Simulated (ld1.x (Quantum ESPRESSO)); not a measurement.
# Zn: generating and testing an ultrasoft potential

Task: generate the file, and judge it by its errors in other configurations, its logarithmic derivatives, its ghosts and its cutoff.

Program: ld1.x (Quantum ESPRESSO) 7.5. Reference atom: PBE, scalar-relativistic, spherical and spin-unpolarised. All values are calculated.

## Step 1: The design

The settings as typed:

| Quantity | Value |
| --- | --- |
| element | zinc (Zn, Z = 30) |
| type | ultrasoft |
| frozen core | [Ne] |
| valence charge | 20 |
| reference configuration | 3s2 3p6 3d10 4s2 4p0 |
| partial waves | 3s (bound): rcut 1.00, rcutus 1.35 bohr; 4s (bound): rcut 1.00, rcutus 1.35 bohr; 3p (bound): rcut 1.05, rcutus 1.40 bohr; 4p (bound, empty): rcut 1.05, rcutus 1.40 bohr; 3d (bound): rcut 1.25, rcutus 1.35 bohr; 3d channel at -0.25 Ry: rcut 1.25, rcutus 1.35 bohr |
| local potential | all-electron potential smoothed inside 1.05 bohr (lloc = -1) |
| core correction | Bessel-smoothed model core inside 1.15 bohr |
| augmentation charge | built from norm-conserving waves at rcut, not smoothed further |

The outer shells as boxes (Hund's rule for the drawing; the calculation is spin-unpolarised):

```
[Ne] core
3s [↑↓]
3p [↑↓][↑↓][↑↓]
3d [↑↓][↑↓][↑↓][↑↓][↑↓]
4s [↑↓]
4p [  ][  ][  ]
```

## Step 2: The generation run

Input file Zn.in:

```
 &input
   title='Zn', zed=30., rel=1, dft='PBE', iswitch=3,
   config='[Ar] 3d10 4s2 4p0',
   nld=3, rlderiv=1.55, eminld=-11.0, emaxld=5.0, deld=0.04
 /
 &inputp
   pseudotype=3, tm=.true., lloc=-1, rcloc=1.05,
   nlcc=.true., new_core_ps=.true., rcore=1.15,
   file_pseudopw='Zn.UPF', file_wfcaegen='ae.wfc', file_wfcncgen='nc.wfc', file_beta='beta', file_chi='chi', file_wfcusgen='us.wfc'
 /
6
3S  1  0   2.00   0.00  1.00  1.35  0.0
4S  2  0   2.00   0.00  1.00  1.35  0.0
3P  2  1   6.00   0.00  1.05  1.40  0.0
4P  3  1   0.00   0.00  1.05  1.40  0.0
3D  3  2  10.00   0.00  1.25  1.35  0.0
3D  3  2   0.00  -0.25  1.25  1.35  0.0
 &test
   configts(1)='3s2 3p6 3d10 4s2 4p0'
 /
```

Started as:

```console
$ ld1.x < Zn.in > Zn.out
```

The output, Zn.out (without the banner and most projector matrices):

```text
     Program LD1 v.7.5
     --------------------------- All-electron run ----------------------------

     Zn
     scalar relativistic calculation

     atomic number is 30.00
     dft =PBE   lsd =0 sic =0 latt =0  beta=0.20 tr2=1.0E-14
     Exchange-correlation= PBE
                           (   1   4   3   4   0   0   0)
     mesh =1201 r(mesh) =  99.36527 a.u. xmin = -7.00 dx = 0.01250
     1 Ry =  13.60569312 eV, c = 137.03599908

     n l     nl                  e(Ry)          e(Ha)          e(eV)
     1 0     1S 1( 2.00)      -700.1289      -350.0645     -9525.7391
     2 0     2S 1( 2.00)       -85.1358       -42.5679     -1158.3320
     2 1     2P 1( 6.00)       -73.7947       -36.8974     -1004.0284
     3 0     3S 1( 2.00)        -9.4984        -4.7492      -129.2320
     3 1     3P 1( 6.00)        -6.1299        -3.0650       -83.4022
     3 2     3D 1(10.00)        -0.7453        -0.3726       -10.1401
     4 0     4S 1( 2.00)        -0.4394        -0.2197        -5.9784
     4 1     4P 1( 0.00)        -0.0820        -0.0410        -1.1157

     final scf error:  2.0E-15 reached in  27 iterations

     Etot =   -3592.040867 Ry,   -1796.020433 Ha,  -48872.205716 eV

     Ekin =    3649.231452 Ry,    1824.615726 Ha,   49650.323265 eV
     Encl =   -8655.752198 Ry,   -4327.876099 Ha, -117767.508157 eV
     Eh   =    1557.506062 Ry,     778.753031 Ha,   21190.949512 eV
     Exc  =    -143.026182 Ry,     -71.513091 Ha,   -1945.970336 eV

     normalization and overlap integrals

     s(1S/1S) =  1.000000  <r> =   0.0503  <r2> =    0.0034  r(max) =   0.0329
     s(2S/2S) =  1.000000  <r> =   0.2262  <r2> =    0.0604  r(max) =   0.1894
     s(2P/2P) =  1.000000  <r> =   0.1983  <r2> =    0.0482  r(max) =   0.1513
     s(3S/3S) =  1.000000  <r> =   0.6810  <r2> =    0.5360  r(max) =   0.5908
     s(3P/3P) =  1.000000  <r> =   0.7133  <r2> =    0.6015  r(max) =   0.5908
     s(3D/3D) =  1.000000  <r> =   0.9115  <r2> =    1.1324  r(max) =   0.5691
     s(4S/4S) =  1.000000  <r> =   2.6547  <r2> =    8.2934  r(max) =   2.0882
     s(4P/4P) =  1.000000  <r> =   4.3426  <r2> =   23.2889  r(max) =   3.0765

     ------------------------ End of All-electron run ------------------------

     --------------------- Generating US pseudopotential ---------------------

      Generating local potential from pseudized AE potential:
      Matching radius rcloc =   1.0500

      Local pseudo, rcloc= 1.050 Estimated cut-off energy=    22.64 Ry

      Computing core charge for nlcc:

       r > 1.16 : true rho core
      Core charge pseudized with two Bessel functions
      Integrated core pseudo-charge :   0.00

      Wfc   3S  rcut= 0.999  Using Troullier-Martins method
      Wfc-us  3S rcutus= 1.348  Estimated cut-off energy=    30.99 Ry

      Wfc   4S  rcut= 0.999  Using Troullier-Martins method
      Wfc-us  4S rcutus= 1.348  Estimated cut-off energy=    63.96 Ry

      Wfc   3P  rcut= 1.050  Using Troullier-Martins method
      Wfc-us  3P rcutus= 1.417  Estimated cut-off energy=    43.11 Ry

      Wfc   4P  rcut= 1.050  Using Troullier-Martins method
      Wfc-us  4P rcutus= 1.417  Estimated cut-off energy=    81.75 Ry

      Wfc   3D  rcut= 1.251  Using Troullier-Martins method
      Wfc-us  3D rcutus= 1.348  Estimated cut-off energy=    64.16 Ry

      Wfc   3D  rcut= 1.251  Using Troullier-Martins method
      Wfc-us  3D rcutus= 1.348  Estimated cut-off energy=    69.79 Ry

     ------------------- End of pseudopotential generation -------------------

     [... the all-electron block is printed once more ...]


     Computing logarithmic derivative in   1.55671
     Computing logarithmic derivative in   1.55671
     Computing the partial wave expansion
     R is outside the sphere for l=    0 j= 0.00
     R is outside the sphere for l=    0 j= 0.00
     R is outside the sphere for l=    1 j= 0.00
     R is outside the sphere for l=    1 j= 0.00
     R is outside the sphere for l=    2 j= 0.00
     R is outside the sphere for l=    2 j= 0.00

     ---------------------- Testing the pseudopotential ----------------------

     Zn
     scalar relativistic calculation

     atomic number is 30.00   valence charge is 20.00
     dft =PBE   lsd =0 sic =0 latt =0  beta=0.20 tr2=1.0E-14
     mesh =1201 r(mesh) =  99.36527 xmin = -7.00 dx = 0.01250

     n l     nl             e AE (Ry)        e PS (Ry)    De AE-PS (Ry)
     1 0     3S   1( 2.00)       -9.49837       -9.66949        0.17112  !
     2 1     3P   1( 6.00)       -6.12995       -6.30686        0.17692  !
     3 2     3D   1(10.00)       -0.74529       -0.91030        0.16502  !
     2 0     4S   1( 2.00)       -0.43941       -0.37148       -0.06793  !
     3 1     4P   1( 0.00)       -0.08200       -0.10407        0.02207  !

     eps = 3.5E-15  iter = 36

     Etot =   -3592.040867 Ry,   -1796.020433 Ha,  -48872.205716 eV
     Etotps =  -446.064389 Ry,    -223.032194 Ha,   -6069.015188 eV

     Ekin =      76.682538 Ry,      38.341269 Ha,    1043.319076 eV
     Encl =    -973.598517 Ry,    -486.799258 Ha,  -13246.482645 eV
     Ehrt =     391.488885 Ry,     195.744443 Ha,    5326.477630 eV
     Ecxc =     -41.005656 Ry,     -20.502828 Ha,    -557.910371 eV
     (Ecc =      -0.000163 Ry,      -0.000082 Ha,      -0.002220 eV)
     Epseu=     100.368361 Ry,      50.184181 Ha,    1365.581123 eV

     ---------------------- End of pseudopotential test ----------------------
```

Wall time 2.4 s (1 thread, shared host). (Generation and the later configuration tests together.)

All-electron and pseudo partial waves u(r) = r·R(r), from the program's wave files:

```
r (bohr)    3s AE   3s PS    4p AE    4p PS
   0.070  -0.0691  0.2143  -0.0715   0.0190
   0.140  -0.7060  0.4200  -0.0881   0.0728
   0.210  -0.5262  0.6090  -0.0352   0.1529
   0.280   0.0276  0.7741   0.0375   0.2467
   0.350   0.5890  0.9098   0.0994   0.3394
   0.420   1.0051  1.0120   0.1393   0.4170
   0.490   1.2491  1.0788   0.1564   0.4679
   0.560   1.3470  1.1099   0.1543   0.4851
   0.630   1.3401  1.1074   0.1380   0.4666
   0.700   1.2664  1.0747   0.1118   0.4158
   0.770   1.1560  1.0167   0.0794   0.3402
   0.840   1.0293  0.9392   0.0435   0.2497
   0.910   0.9000  0.8485   0.0061   0.1549
   0.980   0.7762  0.7510  -0.0315   0.0650
   1.050   0.6623  0.6524  -0.0684  -0.0138
   1.120   0.5605  0.5578  -0.1040  -0.0781
   1.190   0.4712  0.4709  -0.1380  -0.1287
   1.260   0.3940  0.3941  -0.1702  -0.1680
   1.330   0.3279  0.3279  -0.2004  -0.2002
   1.400   0.2719  0.2719  -0.2286  -0.2286
   1.470   0.2249  0.2249  -0.2549  -0.2549
   1.540   0.1855  0.1855  -0.2792  -0.2792
   1.610   0.1526  0.1526  -0.3018  -0.3018
   1.680   0.1254  0.1254  -0.3225  -0.3225
   1.750   0.1028  0.1028  -0.3416  -0.3416
   1.820   0.0841  0.0841  -0.3591  -0.3591
```

[end of part 1 of 2]
